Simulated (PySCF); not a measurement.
# CH5ClSSi: core binding energies at several levels of theory, part 2 of 4

PySCF 2.14.0. Atoms count from 0. The steps go on from the part before.

### Step 5. Core-electron binding energies: PBE0, X2C

What the job is given:

```
{"job": {"kind": "xps", "xc": "PBE0"}, "charge": 0, "multiplicity": 1}
C     -1.476832     0.172529    -0.287227
S     -0.064887     0.988790    -1.104824
Si     1.489795     0.103746     0.051003
Cl     3.272841     0.852527    -0.663202
H     -1.443691    -0.918814    -0.414640
H     -1.527881     0.423845     0.782141
H     -2.381974     0.553771    -0.778431
H      1.498071    -1.380629    -0.091494
H      1.360130     0.454327     1.494893
```

Method: delta-SCF UKS PBE0, pcX-2 on the ionised atom, pcseg-1 elsewhere, spin-free X2C.

The log of the run:

```text
ground state, core basis on atom 0 (C), 124 functions
  cycle   1  E = -1191.33245311  |g| = 2.95e-01
  cycle   2  E = -1191.32673599  |g| = 3.25e-01
  cycle   3  E = -1191.36085215  |g| = 2.80e-02
  cycle   4  E = -1191.36107713  |g| = 9.18e-03
  cycle   5  E = -1191.36110505  |g| = 2.62e-03
  cycle   6  E = -1191.36110733  |g| = 7.88e-04
  cycle   7  E = -1191.36110697  |g| = 1.85e-04
  E(ground) = -1191.36053828 Eh
hole in C 1s of atom 0
  cycle   1  E = -1180.09266055  |g| = 1.51e+00
  cycle   2  E = -1179.50769341  |g| = 1.74e+00
  cycle   3  E = -1180.61009334  |g| = 3.04e-01
  cycle   4  E = -1180.65061996  |g| = 9.08e-02
  cycle   5  E = -1180.65554037  |g| = 1.96e-02
  cycle   6  E = -1180.65576713  |g| = 5.83e-03
  cycle   7  E = -1180.65579335  |g| = 2.21e-03
  cycle   8  E = -1180.65579935  |g| = 7.90e-04
  cycle   9  E = -1180.65580137  |g| = 2.64e-04
  E(ion) = -1180.65518215 Eh   <S^2> = 0.7662   hole on atom = 1.000   binding energy = 291.308 eV
ground state, core basis on atom 1 (S), 135 functions
  cycle   1  E = -1191.49740782  |g| = 2.77e-01
  cycle   2  E = -1191.49749048  |g| = 3.07e-02
  cycle   3  E = -1191.49747924  |g| = 2.36e-02
  cycle   4  E = -1191.49759148  |g| = 5.22e-03
  cycle   5  E = -1191.49759620  |g| = 8.25e-04
  cycle   6  E = -1191.49759904  |g| = 1.02e-04
  E(ground) = -1191.49720409 Eh
hole in S 1s of atom 1
  cycle   1  E = -1099.35839559  |g| = 5.13e+00
  cycle   2  E = -1099.82651732  |g| = 2.04e+00
  cycle   3  E = -1100.32659434  |g| = 7.04e-01
  cycle   4  E = -1100.54101350  |g| = 2.21e-01
  cycle   5  E = -1100.56597878  |g| = 6.04e-02
  cycle   6  E = -1100.56776923  |g| = 1.10e-02
  cycle   7  E = -1100.56782841  |g| = 2.52e-03
  cycle   8  E = -1100.56783177  |g| = 3.49e-04
  E(ion) = -1100.56742553 Eh   <S^2> = 0.7516   hole on atom = 1.000   binding energy = 2474.325 eV
hole in S 2p of atom 1
  cycle   1  E = -1184.84888163  |g| = 1.52e+00
  cycle   2  E = -1184.87816815  |g| = 1.14e+00
  cycle   3  E = -1185.26316937  |g| = 1.85e-01
  cycle   4  E = -1185.28012176  |g| = 8.04e-02
  cycle   5  E = -1185.28336954  |g| = 2.48e-02
  cycle   6  E = -1185.28369673  |g| = 2.12e-03
  cycle   7  E = -1185.28369777  |g| = 6.72e-04
  cycle   8  E = -1185.28369807  |g| = 2.14e-04
  E(ion) = -1185.28329881 Eh   <S^2> = 0.7521   hole on atom = 1.001   binding energy = 169.089 eV
  2p3/2 = 168.793 eV   2p1/2 = 170.020 eV
ground state, core basis on atom 2 (Si), 135 functions
  cycle   1  E = -1191.42961483  |g| = 2.09e-01
  cycle   2  E = -1191.42963201  |g| = 3.54e-02
  cycle   3  E = -1191.42960410  |g| = 3.16e-02
  cycle   4  E = -1191.42985901  |g| = 4.02e-03
  cycle   5  E = -1191.42986553  |g| = 4.66e-04
  E(ground) = -1191.42961977 Eh
hole in Si 1s of atom 2
  cycle   1  E = -1122.51256997  |g| = 4.39e+00
  cycle   2  E = -1122.55925509  |g| = 2.10e+00
  cycle   3  E = -1123.09108512  |g| = 8.82e-01
  cycle   4  E = -1123.54202827  |g| = 2.94e-01
  cycle   5  E = -1123.59648721  |g| = 3.64e-02
  cycle   6  E = -1123.59707511  |g| = 1.28e-02
  cycle   7  E = -1123.59717994  |g| = 3.17e-03
  cycle   8  E = -1123.59718626  |g| = 7.85e-04
  cycle   9  E = -1123.59718724  |g| = 2.25e-04
  E(ion) = -1123.59694262 Eh   <S^2> = 0.7520   hole on atom = 1.000   binding energy = 1845.821 eV
hole in Si 2p of atom 2
  cycle   1  E = -1187.12586989  |g| = 1.23e+00
  cycle   2  E = -1186.90825521  |g| = 1.17e+00
  cycle   3  E = -1187.38760213  |g| = 3.32e-01
  cycle   4  E = -1187.45784103  |g| = 6.93e-02
  cycle   5  E = -1187.46077533  |g| = 1.44e-02
  cycle   6  E = -1187.46090452  |g| = 3.26e-03
  cycle   7  E = -1187.46091234  |g| = 9.41e-04
  cycle   8  E = -1187.46091325  |g| = 3.91e-04
  E(ion) = -1187.46075308 Eh   <S^2> = 0.7533   hole on atom = 1.002   binding energy = 107.998 eV
  2p3/2 = 107.733 eV   2p1/2 = 108.353 eV
ground state, core basis on atom 3 (Cl), 135 functions
  cycle   1  E = -1191.54658325  |g| = 3.24e-01
  cycle   2  E = -1191.54671047  |g| = 3.10e-02
  cycle   3  E = -1191.54672814  |g| = 1.98e-02
  cycle   4  E = -1191.54680653  |g| = 4.54e-03
  cycle   5  E = -1191.54681317  |g| = 8.01e-04
  cycle   6  E = -1191.54681216  |g| = 7.87e-05
  E(ground) = -1191.54614122 Eh
hole in Cl 1s of atom 3
  cycle   1  E = -1086.45691981  |g| = 5.51e+00
  cycle   2  E = -1087.19376658  |g| = 1.95e+00
  cycle   3  E = -1087.62569333  |g| = 4.66e-01
  cycle   4  E = -1087.69440640  |g| = 1.46e-01
  cycle   5  E = -1087.70468867  |g| = 5.11e-02
  cycle   6  E = -1087.70607454  |g| = 5.31e-03
  cycle   7  E = -1087.70608806  |g| = 2.32e-03
  cycle   8  E = -1087.70609080  |g| = 1.96e-04
  E(ion) = -1087.70533381 Eh   <S^2> = 0.7512   hole on atom = 1.000   binding energy = 2825.652 eV
hole in Cl 2p of atom 3
  cycle   1  E = -1183.50765232  |g| = 1.66e+00
  cycle   2  E = -1183.69847676  |g| = 1.06e+00
  cycle   3  E = -1183.96266866  |g| = 1.14e-01
  cycle   4  E = -1183.96635232  |g| = 8.31e-02
  cycle   5  E = -1183.97043836  |g| = 1.40e-02
  cycle   6  E = -1183.97053876  |g| = 2.31e-03
  cycle   7  E = -1183.97054261  |g| = 5.78e-04
  cycle   8  E = -1183.97054239  |g| = 2.32e-04
  E(ion) = -1183.96988272 Eh   <S^2> = 0.7523   hole on atom = 1.001   binding energy = 206.160 eV
  2p3/2 = 205.512 eV   2p1/2 = 207.158 eV
```

It took 31 s on 1 thread of Arm Neoverse V2, shared host; peak memory 0.53 GiB.

Binding energies by hole, beside the orbital energy of the ground state; the difference holds orbital relaxation and, for a density functional, its self-interaction error:

| hole | stands for | environment | ΔSCF (eV; 2p as the shell's mean) | −ε (eV) | ⟨S²⟩ |
| --- | --- | --- | --- | --- | --- |
| C1s on C0 | C0 | methyl carbon bonded to S | 291.31 | 279.7 | 0.766 |
| S1s on S1 | S1 | sulfur bonded to C, Si | 2474.33 | 2429.9 | 0.752 |
| S2p on S1 | S1 | sulfur bonded to C, Si | 169.20 | 161.6 | 0.752 |
| Si1s on Si2 | Si2 | silicon bonded to Cl, S, 2 H | 1845.82 | 1808.3 | 0.752 |
| Si2p on Si2 | Si2 | silicon bonded to Cl, S, 2 H | 107.94 | 101.1 | 0.753 |
| Cl1s on Cl3 | Cl3 | chlorine bonded to Si | 2825.65 | 2777.2 | 0.751 |
| Cl2p on Cl3 | Cl3 | chlorine bonded to Si | 206.06 | 197.6 | 0.752 |

With the spin-orbit splitting: S1 2p3/2 168.79, 2p1/2 170.02 eV; Si2 2p3/2 107.73, 2p1/2 108.35 eV; Cl3 2p3/2 205.51, 2p1/2 207.16 eV. The table gives each 2p level as the mean over the whole 2p shell (two parts 2p3/2, one part 2p1/2), which differs a little from the single hole in the log.

### Step 6. X-ray photoelectron lines: PBE, X2C

Same as in step 5 but for these lines:

```diff
@@ -1,2 +1,2 @@
-{"job": {"kind": "xps", "xc": "PBE0"}, "charge": 0, "multiplicity": 1}
+{"job": {"kind": "xps", "xc": "PBE"}, "charge": 0, "multiplicity": 1}
 C     -1.476832     0.172529    -0.287227
```

Level: delta-SCF UKS PBE, pcX-2 on the ionised atom, pcseg-1 elsewhere, spin-free X2C.

The log of the run:

```text
ground state, core basis on atom 0 (C), 124 functions
  cycle   1  E = -1191.22163842  |g| = 3.63e-01
  cycle   2  E = -1191.16820721  |g| = 5.55e-01
  cycle   3  E = -1191.26054072  |g| = 6.60e-02
  cycle   4  E = -1191.26194545  |g| = 2.06e-02
  cycle   5  E = -1191.26207565  |g| = 6.51e-03
  cycle   6  E = -1191.26208952  |g| = 2.00e-03
  cycle   7  E = -1191.26208950  |g| = 3.07e-04
  E(ground) = -1191.26131341 Eh
hole in C 1s of atom 0
  cycle   1  E = -1180.00787828  |g| = 1.52e+00
  cycle   2  E = -1176.85206161  |g| = 2.75e+00
  cycle   3  E = -1180.30064533  |g| = 5.92e-01
  cycle   4  E = -1180.42946812  |g| = 4.55e-01
  cycle   5  E = -1180.56635678  |g| = 1.00e-01
  cycle   6  E = -1180.57045296  |g| = 5.13e-02
  cycle   7  E = -1180.57212455  |g| = 1.14e-02
  cycle   8  E = -1180.57219341  |g| = 2.97e-03
  cycle   9  E = -1180.57220130  |g| = 5.59e-04
  cycle  10  E = -1180.57219892  |g| = 2.49e-04
  E(ion) = -1180.57135945 Eh   <S^2> = 0.7628   hole on atom = 1.000   binding energy = 290.888 eV
ground state, core basis on atom 1 (S), 135 functions
  cycle   1  E = -1191.39912793  |g| = 3.54e-01
  cycle   2  E = -1191.39916635  |g| = 4.67e-02
  cycle   3  E = -1191.39898838  |g| = 4.37e-02
  cycle   4  E = -1191.39937270  |g| = 1.15e-02
  cycle   5  E = -1191.39941415  |g| = 2.69e-03
  cycle   6  E = -1191.39941636  |g| = 4.75e-04
  E(ground) = -1191.39883267 Eh
hole in S 1s of atom 1
  cycle   1  E = -1099.30189005  |g| = 5.17e+00
  cycle   2  E = -1097.02831269  |g| = 2.96e+00
  cycle   3  E = -1090.12991644  |g| = 2.98e+00
  cycle   4  E = -1100.42018873  |g| = 3.74e-01
  cycle   5  E = -1100.28341098  |g| = 6.07e-01
  cycle   6  E = -1100.51873061  |g| = 3.89e-02
  cycle   7  E = -1100.51954801  |g| = 1.63e-02
  cycle   8  E = -1100.51969376  |g| = 3.39e-03
  cycle   9  E = -1100.51970194  |g| = 1.08e-03
  cycle  10  E = -1100.51970239  |g| = 4.29e-04
  E(ion) = -1100.51912194 Eh   <S^2> = 0.7512   hole on atom = 1.000   binding energy = 2472.963 eV
hole in S 2p of atom 1
  cycle   1  E = -1184.76391133  |g| = 1.53e+00
  cycle   2  E = -1182.38357716  |g| = 2.08e+00
  cycle   3  E = -1184.64442218  |g| = 8.74e-01
  cycle   4  E = -1185.18072014  |g| = 1.79e-01
  cycle   5  E = -1185.17532464  |g| = 2.16e-01
  cycle   6  E = -1185.20096511  |g| = 2.15e-02
  cycle   7  E = -1185.20119128  |g| = 1.07e-02
  cycle   8  E = -1185.20127059  |g| = 2.37e-03
  cycle   9  E = -1185.20127557  |g| = 6.17e-04
  cycle  10  E = -1185.20127603  |g| = 1.45e-04
  E(ion) = -1185.20070248 Eh   <S^2> = 0.7513   hole on atom = 1.001   binding energy = 168.660 eV
  2p3/2 = 168.388 eV   2p1/2 = 169.630 eV
ground state, core basis on atom 2 (Si), 135 functions
  cycle   1  E = -1191.33081737  |g| = 2.68e-01
  cycle   2  E = -1191.33056792  |g| = 5.65e-02
  cycle   3  E = -1191.32991159  |g| = 6.76e-02
  cycle   4  E = -1191.33110785  |g| = 1.18e-02
  cycle   5  E = -1191.33115276  |g| = 1.64e-03
  cycle   6  E = -1191.33115463  |g| = 4.44e-04
  E(ground) = -1191.33081074 Eh
hole in Si 1s of atom 2
  cycle   1  E = -1122.45086192  |g| = 4.42e+00
  cycle   2  E = -1121.44930043  |g| = 2.74e+00
  cycle   3  E = -1122.17246114  |g| = 1.36e+00
  cycle   4  E = -1123.33928156  |g| = 5.70e-01
  cycle   5  E = -1123.53744884  |g| = 1.16e-01
  cycle   6  E = -1123.54292587  |g| = 4.76e-02
  cycle   7  E = -1123.54455437  |g| = 1.34e-02
  cycle   8  E = -1123.54465115  |g| = 4.35e-03
  cycle   9  E = -1123.54466298  |g| = 1.39e-03
  cycle  10  E = -1123.54466405  |g| = 2.11e-04
  E(ion) = -1123.54432509 Eh   <S^2> = 0.7515   hole on atom = 1.000   binding energy = 1844.564 eV
hole in Si 2p of atom 2
  cycle   1  E = -1187.03946567  |g| = 1.24e+00
  cycle   2  E = -1186.16127022  |g| = 1.68e+00
  cycle   3  E = -1187.18171846  |g| = 5.27e-01
  cycle   4  E = -1187.35982782  |g| = 1.65e-01
  cycle   5  E = -1187.37605045  |g| = 4.74e-02
  cycle   6  E = -1187.37741497  |g| = 1.43e-02
  cycle   7  E = -1187.37754788  |g| = 3.90e-03
  cycle   8  E = -1187.37755788  |g| = 1.17e-03
  cycle   9  E = -1187.37755764  |g| = 1.40e-04
  E(ion) = -1187.37732950 Eh   <S^2> = 0.7520   hole on atom = 1.002   binding energy = 107.580 eV
  2p3/2 = 107.300 eV   2p1/2 = 107.930 eV
ground state, core basis on atom 3 (Cl), 135 functions
  cycle   1  E = -1191.44886097  |g| = 4.13e-01
  cycle   2  E = -1191.44886457  |g| = 5.22e-02
  cycle   3  E = -1191.44857614  |g| = 5.11e-02
  cycle   4  E = -1191.44922605  |g| = 1.32e-02
  cycle   5  E = -1191.44927367  |g| = 3.19e-03
  cycle   6  E = -1191.44927272  |g| = 3.97e-04
  E(ground) = -1191.44838493 Eh
hole in Cl 1s of atom 3
  cycle   1  E = -1086.40416057  |g| = 5.56e+00
  cycle   2  E = -1085.42745171  |g| = 2.66e+00
  cycle   3  E = -1079.11322225  |g| = 3.03e+00
  cycle   4  E = -1087.56404485  |g| = 3.96e-01
  cycle   5  E = -1087.53021113  |g| = 4.76e-01
  cycle   6  E = -1087.66070026  |g| = 5.83e-02
  cycle   7  E = -1087.66268672  |g| = 2.57e-02
  cycle   8  E = -1087.66307502  |g| = 8.92e-03
  cycle   9  E = -1087.66311385  |g| = 3.36e-03
  cycle  10  E = -1087.66311900  |g| = 7.74e-04
  cycle  11  E = -1087.66311891  |g| = 7.75e-05
  E(ion) = -1087.66214256 Eh   <S^2> = 0.7509   hole on atom = 1.000   binding energy = 2824.168 eV
hole in Cl 2p of atom 3
  cycle   1  E = -1183.42237675  |g| = 1.67e+00
  cycle   2  E = -1182.01899269  |g| = 1.80e+00
  cycle   3  E = -1183.51364304  |g| = 6.97e-01
  cycle   4  E = -1183.87508960  |g| = 1.47e-01
  cycle   5  E = -1183.88267340  |g| = 1.02e-01
  cycle   6  E = -1183.88874912  |g| = 2.08e-02
  cycle   7  E = -1183.88904615  |g| = 7.43e-03
  cycle   8  E = -1183.88907893  |g| = 2.47e-03
  cycle   9  E = -1183.88908368  |g| = 6.91e-04
  cycle  10  E = -1183.88908312  |g| = 2.04e-04
  E(ion) = -1183.88823652 Eh   <S^2> = 0.7514   hole on atom = 1.001   binding energy = 205.722 eV
  2p3/2 = 205.043 eV   2p1/2 = 206.705 eV
```

It took 16 s on 1 thread of Arm Neoverse V2, shared host; peak memory 0.53 GiB.

The holes in one table. −ε is the ground-state orbital energy:

| hole | stands for | environment | ΔSCF (eV; 2p as the shell's mean) | −ε (eV) | ⟨S²⟩ |
| --- | --- | --- | --- | --- | --- |
| C1s on C0 | C0 | methyl carbon bonded to S | 290.89 | 270.4 | 0.763 |
| S1s on S1 | S1 | sulfur bonded to C, Si | 2472.96 | 2403.1 | 0.751 |
| S2p on S1 | S1 | sulfur bonded to C, Si | 168.80 | 154.9 | 0.751 |
| Si1s on Si2 | Si2 | silicon bonded to Cl, S, 2 H | 1844.56 | 1785.0 | 0.752 |
| Si2p on Si2 | Si2 | silicon bonded to Cl, S, 2 H | 107.51 | 95.5 | 0.752 |
| Cl1s on Cl3 | Cl3 | chlorine bonded to Si | 2824.17 | 2748.5 | 0.751 |
| Cl2p on Cl3 | Cl3 | chlorine bonded to Si | 205.60 | 190.3 | 0.751 |

With the spin-orbit splitting: S1 2p3/2 168.39, 2p1/2 169.63 eV; Si2 2p3/2 107.30, 2p1/2 107.93 eV; Cl3 2p3/2 205.04, 2p1/2 206.70 eV. The table gives each 2p level as the mean over the whole 2p shell (two parts 2p3/2, one part 2p1/2), which differs a little from the single hole in the log.

### Step 7. Core holes by ΔSCF: HF, X2C

Same as in step 6 but for these lines:

```diff
@@ -1,2 +1,2 @@
-{"job": {"kind": "xps", "xc": "PBE"}, "charge": 0, "multiplicity": 1}
+{"job": {"kind": "xps", "xc": "HF"}, "charge": 0, "multiplicity": 1}
 C     -1.476832     0.172529    -0.287227
```

Level: delta-SCF UKS HF, pcX-2 on the ionised atom, pcseg-1 elsewhere, spin-free X2C.

The log of the run:

```text
ground state, core basis on atom 0 (C), 124 functions
  cycle   1  E = -1189.46814229  |g| = 4.14e-01
  cycle   2  E = -1189.52469982  |g| = 1.83e-01
  cycle   3  E = -1189.53474164  |g| = 3.66e-02
  cycle   4  E = -1189.53550252  |g| = 7.90e-03
  cycle   5  E = -1189.53553496  |g| = 2.71e-03
  cycle   6  E = -1189.53553961  |g| = 8.02e-04
  cycle   7  E = -1189.53554007  |g| = 1.62e-04
  E(ground) = -1189.53554007 Eh
hole in C 1s of atom 0
  cycle   1  E = -1178.25156197  |g| = 1.49e+00
  cycle   2  E = -1178.57506402  |g| = 8.31e-01
  cycle   3  E = -1178.80861186  |g| = 1.17e-01
  cycle   4  E = -1178.81511677  |g| = 2.48e-02
  cycle   5  E = -1178.81590779  |g| = 1.57e-02
  cycle   6  E = -1178.81650180  |g| = 8.23e-03
  cycle   7  E = -1178.81671989  |g| = 3.22e-03
  cycle   8  E = -1178.81675220  |g| = 1.33e-03
  cycle   9  E = -1178.81675725  |g| = 6.84e-04
  cycle  10  E = -1178.81675886  |g| = 3.46e-04
  E(ion) = -1178.81675886 Eh   <S^2> = 0.8012   hole on atom = 1.000   binding energy = 291.673 eV
ground state, core basis on atom 1 (S), 135 functions
  cycle   1  E = -1189.67260785  |g| = 9.88e-02
  cycle   2  E = -1189.67281789  |g| = 9.25e-03
  cycle   3  E = -1189.67283026  |g| = 2.93e-03
  cycle   4  E = -1189.67283254  |g| = 8.96e-04
  cycle   5  E = -1189.67283296  |g| = 2.88e-04
  E(ground) = -1189.67283296 Eh
hole in S 1s of atom 1
  cycle   1  E = -1097.42756915  |g| = 5.05e+00
  cycle   2  E = -1098.46285459  |g| = 1.15e+00
  cycle   3  E = -1098.60647722  |g| = 1.32e-01
  cycle   4  E = -1098.61157234  |g| = 2.60e-02
  cycle   5  E = -1098.61186488  |g| = 5.39e-03
  cycle   6  E = -1098.61189324  |g| = 2.55e-03
  cycle   7  E = -1098.61190295  |g| = 1.27e-03
  cycle   8  E = -1098.61190728  |g| = 5.38e-04
  cycle   9  E = -1098.61190813  |g| = 2.26e-04
  E(ion) = -1098.61190813 Eh   <S^2> = 0.7540   hole on atom = 1.000   binding energy = 2477.894 eV
hole in S 2p of atom 1
  cycle   1  E = -1183.03435434  |g| = 1.49e+00
  cycle   2  E = -1183.39861945  |g| = 5.56e-01
  cycle   3  E = -1183.46067946  |g| = 3.28e-02
  cycle   4  E = -1183.46132140  |g| = 1.30e-02
  cycle   5  E = -1183.46143429  |g| = 4.57e-03
  cycle   6  E = -1183.46145953  |g| = 1.88e-03
  cycle   7  E = -1183.46146488  |g| = 6.90e-04
  cycle   8  E = -1183.46146591  |g| = 3.39e-04
  E(ion) = -1183.46146591 Eh   <S^2> = 0.7575   hole on atom = 1.001   binding energy = 169.020 eV
  2p3/2 = 168.643 eV   2p1/2 = 169.828 eV
ground state, core basis on atom 2 (Si), 135 functions
  cycle   1  E = -1189.60623585  |g| = 7.42e-02
  cycle   2  E = -1189.60649891  |g| = 9.29e-03
  cycle   3  E = -1189.60651915  |g| = 3.22e-03
  cycle   4  E = -1189.60652272  |g| = 9.33e-04
  cycle   5  E = -1189.60652333  |g| = 2.41e-04
  E(ground) = -1189.60652333 Eh
hole in Si 1s of atom 2
  cycle   1  E = -1120.59515316  |g| = 4.32e+00
  cycle   2  E = -1121.49023217  |g| = 1.07e+00
  cycle   3  E = -1121.63831170  |g| = 1.66e-01
  cycle   4  E = -1121.65149089  |g| = 4.79e-02
  cycle   5  E = -1121.65291030  |g| = 7.31e-03
  cycle   6  E = -1121.65301002  |g| = 3.05e-03
  cycle   7  E = -1121.65303129  |g| = 1.65e-03
  cycle   8  E = -1121.65303800  |g| = 8.70e-04
  cycle   9  E = -1121.65304069  |g| = 3.74e-04
  E(ion) = -1121.65304069 Eh   <S^2> = 0.7553   hole on atom = 1.000   binding energy = 1849.108 eV
hole in Si 2p of atom 2
  cycle   1  E = -1185.31123943  |g| = 1.21e+00
  cycle   2  E = -1185.56908723  |g| = 4.75e-01
  cycle   3  E = -1185.63536152  |g| = 6.90e-02
  cycle   4  E = -1185.63830061  |g| = 2.06e-02
  cycle   5  E = -1185.63872613  |g| = 7.24e-03
  cycle   6  E = -1185.63885765  |g| = 3.57e-03
  cycle   7  E = -1185.63889160  |g| = 1.92e-03
  cycle   8  E = -1185.63890284  |g| = 8.47e-04
  cycle   9  E = -1185.63890528  |g| = 2.83e-04
  E(ion) = -1185.63890528 Eh   <S^2> = 0.7635   hole on atom = 1.002   binding energy = 107.964 eV
  2p3/2 = 107.741 eV   2p1/2 = 108.335 eV
ground state, core basis on atom 3 (Cl), 135 functions
  cycle   1  E = -1189.71969189  |g| = 1.15e-01
  cycle   2  E = -1189.71989469  |g| = 9.31e-03
  cycle   3  E = -1189.71990501  |g| = 2.32e-03
  cycle   4  E = -1189.71990644  |g| = 6.96e-04
  cycle   5  E = -1189.71990674  |g| = 2.42e-04
  E(ground) = -1189.71990674 Eh
hole in Cl 1s of atom 3
  cycle   1  E = -1084.51091979  |g| = 5.42e+00
  cycle   2  E = -1085.61619522  |g| = 1.14e+00
  cycle   3  E = -1085.72819941  |g| = 1.01e-01
  cycle   4  E = -1085.73001083  |g| = 1.30e-02
  cycle   5  E = -1085.73008484  |g| = 3.67e-03
  cycle   6  E = -1085.73009627  |g| = 1.43e-03
  cycle   7  E = -1085.73009857  |g| = 4.61e-04
  E(ion) = -1085.73009857 Eh   <S^2> = 0.7526   hole on atom = 1.000   binding energy = 2829.707 eV
hole in Cl 2p of atom 3
  cycle   1  E = -1181.69175015  |g| = 1.63e+00
  cycle   2  E = -1182.09795008  |g| = 5.52e-01
  cycle   3  E = -1182.14267449  |g| = 2.84e-02
  cycle   4  E = -1182.14315295  |g| = 9.93e-03
  cycle   5  E = -1182.14324204  |g| = 4.64e-03
  cycle   6  E = -1182.14326907  |g| = 1.80e-03
  cycle   7  E = -1182.14327398  |g| = 5.64e-04
  cycle   8  E = -1182.14327448  |g| = 2.25e-04
  E(ion) = -1182.14327448 Eh   <S^2> = 0.7581   hole on atom = 1.001   binding energy = 206.171 eV
  2p3/2 = 205.616 eV   2p1/2 = 207.222 eV
```

Run time: 20 s. Hardware: 1 thread of Arm Neoverse V2, shared host; peak memory 0.53 GiB.

Binding energies by hole, beside the orbital energy of the ground state; the difference holds orbital relaxation and, for a density functional, its self-interaction error:

| hole | stands for | environment | ΔSCF (eV; 2p as the shell's mean) | −ε (eV) | ⟨S²⟩ |
| --- | --- | --- | --- | --- | --- |
| C1s on C0 | C0 | methyl carbon bonded to S | 291.67 | 307.1 | 0.801 |
| S1s on S1 | S1 | sulfur bonded to C, Si | 2477.89 | 2510.1 | 0.754 |
| S2p on S1 | S1 | sulfur bonded to C, Si | 169.04 | 180.7 | 0.757 |
| Si1s on Si2 | Si2 | silicon bonded to Cl, S, 2 H | 1849.11 | 1877.9 | 0.755 |
| Si2p on Si2 | Si2 | silicon bonded to Cl, S, 2 H | 107.94 | 116.9 | 0.763 |
| Cl1s on Cl3 | Cl3 | chlorine bonded to Si | 2829.71 | 2862.9 | 0.753 |
| Cl2p on Cl3 | Cl3 | chlorine bonded to Si | 206.15 | 218.4 | 0.758 |

With the spin-orbit splitting: S1 2p3/2 168.64, 2p1/2 169.83 eV; Si2 2p3/2 107.74, 2p1/2 108.34 eV; Cl3 2p3/2 205.62, 2p1/2 207.22 eV. The table gives each 2p level as the mean over the whole 2p shell (two parts 2p3/2, one part 2p1/2), which differs a little from the single hole in the log.

[end of part 2 of 4]
